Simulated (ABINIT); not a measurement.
The system is B5Pt.

```
CELL_PARAMETERS angstrom
4.04083 0.00000 0.00000
-2.02042 3.49946 0.00000
0.00000 0.00000 3.45788
ATOMIC_POSITIONS crystal
B 0.33333 0.66667 0.00000
B 0.66667 0.33333 0.00000
B 0.50000 0.00000 0.50000
B 0.50000 0.50000 0.50000
B 0.00000 0.50000 0.50000
Pt 0.00000 0.00000 0.00000
```

The cell was built by a generator and needn't be a form met in nature.

The cell isn't the ideal one: cell taken from the last step of an earlier PBE relaxation by this program, which needn't have reached its minimum.

Base run:

* Program: ABINIT 10.8.3 (patched build)
* Functional: RPBE
* Potentials or basis: JTH PAW PBE v2.0
* Cutoff: 544 eV
* k mesh: 7 × 7 × 8
* Occupations: fermi-dirac, width 0.05 eV
* Spin: no spin polarisation

Its results: band gap on the k mesh none (metal or under the smearing width); pressure 3.2 GPa.

The run is repeated on the same cell with these changes: functional from RPBE to PBE. What comes out?

Band gap on the k mesh none (metal or under the smearing width); pressure -0.3 GPa.

PBE binds more tightly than RPBE, so the same cell stands under less pressure.

Caveats: the PAW data sets were made with another functional, which shifts forces and pressure a little (some runs).

Cost: of two timed runs behind this (inputs of 6 atoms), the shorter needed 67 s of wall time and the longer 5 min, on one thread of Arm Neoverse V2. Among them: RPBE single point, 67 s. Launch command: `abinit run.abi > log 2>&1`. The hosts were shared with other jobs, which can slow a run.
